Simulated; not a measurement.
# Ga3F2: a trial structure relaxed, part 4 of 4

Where does Ga3F2 go from the start given, anti-tetradymite type (R-3m, No. 166)?

DFT PBE, scalar-relativistic, plane waves, PAW.

### Step 5. Changed: ecutwfc 800 eV

Contents of input.yaml:

```yaml
crystal:
  lattice:
    - [1.4962983561, 0.8638882586, 10.4300730709]
    - [-1.4962983561, 0.8638882586, 10.4300730709]
    - [0.0, -1.7277765173, 10.4300730709]
  atoms:
    - { symbol: Ga, position: [0.0, 0.0, 0.0] }
    - { symbol: Ga, position: [0.2118984184, 0.2118984184, 0.2118984184] }
    - { symbol: Ga, position: [0.7881015816, 0.7881015816, 0.7881015816] }
    - { symbol: F, position: [0.4039381485, 0.4039381485, 0.4039381485] }
    - { symbol: F, position: [0.5960618515, 0.5960618515, 0.5960618515] }
basis:
  ecutwfc: "800 eV"
kpoints:
  mp_grid: { grid: [12, 12, 12] }
hamiltonian:
  xc: pbe
scf:
  occupations: { method: gaussian, width: 0.1 }
output:
  forces: true
  eigenvalues: true
  stress: true
```

Command:

```bash
$ dft run input.yaml --threads 1 --pin off --max-ram 2560MiB --backend cpu --events-out ev --progress --plain --runs-dir out
```

Output, shortened:

```text
Warning: RAYON_NUM_THREADS=1 ignored (pool sized by the plan → 1); use --threads N
[...]
Pseudopotentials: kind: paw
Pseudopotential: Ga, paw, valence charge 13, recommended cutoff 420 eV (normal), Ga.paw
Pseudopotential: F, paw, valence charge 7, recommended cutoff 420 eV (normal), F.paw
Functional definition: PBE
[...]
Crystal: 5 atoms, lattice volume = 80.894 Å³
[...]
  atom   2  Ga     0.00000000    -0.00000000     0.00087730
  atom   3  Ga     0.00000000     0.00000000    -0.00087730
  atom   4  F      0.00000000    -0.00000000     0.00011890
  atom   5  F      0.00000000     0.00000000    -0.00011890
[...]
--- Stress (GPa, compression-positive) ---
        0.000965       0.000000      -0.000000
        0.000000       0.000965       0.000000
        0.000000       0.000000      -0.002832
  P = ⅓ Tr σ = -0.0003 GPa (-0.003 kbar)
--- Band table (eV; the first three rows and the last of 189) ---
[...]
```

Wall time 47 s (1 thread of Intel Xeon 6975P-C (Granite Rapids), shared host); peak memory 1 GiB.

| run | ending | energy change | pressure (GPa) | gap (eV) | force (eV/Å) | cycles | time |
| --- | --- | --- | --- | --- | --- | --- | --- |
| step 4 | converged | 0 | 0.0 | 0.00 | 0.00 | - | 3.2 min |
| variant | converged | -3.4 meV/atom | 0.0 | 0.00 | 0.00 | 10 | 47 s |

Changing the cutoff moves the energy by -3.4 meV/atom. More plane waves (800 against 420 eV) lower the energy, so the reference carries about that much basis error.

### Step 6. Results

The summary covers parts 1 to 4. Changes of volume or cell count from the first structure of part 1.

Formation energies count from the elements, computed with the same settings in runs not shown here.

```
                          quantity                                                                        value
               cell (conventional)  a = 2.993 Å, b = 2.993 Å, c = 31.290 Å, α = 90.00°, β = 90.00°, γ = 120.00°
                       space group                                                               R-3m (No. 166)
                            volume                                                                16.18 Å³/atom
                   gap on the mesh                                                                 none (metal)
formation energy from the elements                                                               -1.089 eV/atom
```

**Reading.** The space group stayed R-3m, and from the first guess the volume went from 15.00 to 16.18 Å³/atom. With -1.09 eV/atom it lies under the elements, which doesn't yet make it stable against other compounds of them. Spin polarisation is off in the runs that give these values; a magnetic solution could lie lower.
